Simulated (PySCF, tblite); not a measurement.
# C₄H₁₀F₂GeSi: geometry, infrared bands and NMR shifts

What infrared bands and NMR shifts should C₄H₁₀F₂GeSi (`FCC1([SiH2]F)[CH2][GeH2][CH2]1`) show?

Computed with tblite 0.8.0 and PySCF 2.14.0, with density-fitted response routines of our own, on a single molecule in the gas phase. Atoms count from 0, in the outputs and in this text.

**1. The molecule as given**

18 atoms, charge 0, multiplicity 1; geometry from: force field or distance geometry start.

Bonds of the start (Å): F0–C1 1.39, C1–C2 1.50, C2–Si3 1.88, Si3–F4 1.69, C2–C5 1.52, C5–Ge6 1.93, Ge6–C7 1.91, C7–C2 1.51, C1–H8 1.11, C1–H9 1.10, Si3–H10 1.46, Si3–H11 1.49, C5–H12 1.13, C5–H13 1.10, Ge6–H14 1.52, Ge6–H15 1.53, C7–H16 1.10, C7–H17 1.11.

**2. Geometry optimisation with GFN2-xTB**

What the job is given:

```
{"job": {"kind": "relax", "xc": "GFN2-xTB", "basis": "xTB"}, "charge": 0, "multiplicity": 1}
F     -1.175200    -2.039600     0.544100
C     -0.560200    -1.431000    -0.538700
C     -0.316500    -0.003100    -0.166600
Si    -1.858400     1.010700     0.202000
F     -1.300200     2.511600     0.745200
C      0.530300     0.036800     1.097300
Ge     2.109800    -0.216000     0.024600
C      0.757300     0.735900    -0.931600
H      0.400400    -1.952300    -0.718500
H     -1.226900    -1.501600    -1.410300
H     -2.720100     1.101300    -0.971800
H     -2.541700     0.275700     1.305500
H      0.500900     1.029700     1.633900
H      0.278500    -0.831300     1.727700
H      2.396500    -1.617200    -0.492800
H      3.265800     0.575300     0.646100
H      0.696200     0.502000    -2.009400
H      0.754900     1.819500    -0.698300
```

Launch:

```
> OMP_NUM_THREADS=1 python probes_run.py task.json out
```

This one command runs all jobs of the session in turn.

**Question.** This job is followed by: GFN2-xTB harmonic vibrations, gas phase; GIAO PBE0/pcSseg-1 NMR shielding, non-relativistic, gas phase. Predict these results of the whole session: strongest single infrared mode (GFN2-xTB); zero-point energy (GFN2-xTB); 13C shifts against TMS (PBE0/pcSseg-1, means over atoms taken as alike); 1H shifts against TMS (PBE0/pcSseg-1, means over atoms taken as alike); 19F shifts against CFCl3 (PBE0/pcSseg-1); 29Si shifts against TMS (PBE0/pcSseg-1); 73Ge shifts against GeMe4 (PBE0/pcSseg-1).

The runs gave:

| quantity | value |
| --- | --- |
| strongest single infrared mode (GFN2-xTB) | 1942 cm⁻¹, 561 km/mol |
| zero-point energy (GFN2-xTB) | 77.4 kcal/mol |
| 13C shifts against TMS (PBE0/pcSseg-1, means over atoms taken as alike) | 91.9, 39.0, 20.3 ppm |
| 1H shifts against TMS (PBE0/pcSseg-1, means over atoms taken as alike) | 5.16, 5.00, 4.99, 4.89, 2.44, 1.41 ppm |
| 19F shifts against CFCl3 (PBE0/pcSseg-1) | -238.4, -243.7 ppm |
| 29Si shifts against TMS (PBE0/pcSseg-1) | 5.1 ppm |
| 73Ge shifts against GeMe4 (PBE0/pcSseg-1) | -107 ppm |

**Reading.** Relaxing lowered the energy by 1.153 eV in 72 steps; the close pair that moved most is Ge6–C7, from 1.910 to 1.991 Å. No mode is imaginary among the 48: a minimum at this level. The strongest single mode, at 1942 cm⁻¹, moves mainly H15 and H14. GFN2-xTB is a fitted tight-binding method: band positions and strengths are rough. Its intensities can rank the bands wrongly. At PBE0/pcSseg-1: Shielding is most anisotropic at Ge6 (span 214 ppm, paramagnetic term -1319 ppm). Spin-orbit coupling is left out, which matters for shieldings and couplings at and beside the heavy atoms.

Wall times with 18 atoms in the input: PBE0/pcSseg-1 NMR shielding in PySCF, 84 s, on one thread of Arm Neoverse N1. The times give a sense of scale. The hosts were shared, so the times are rough.
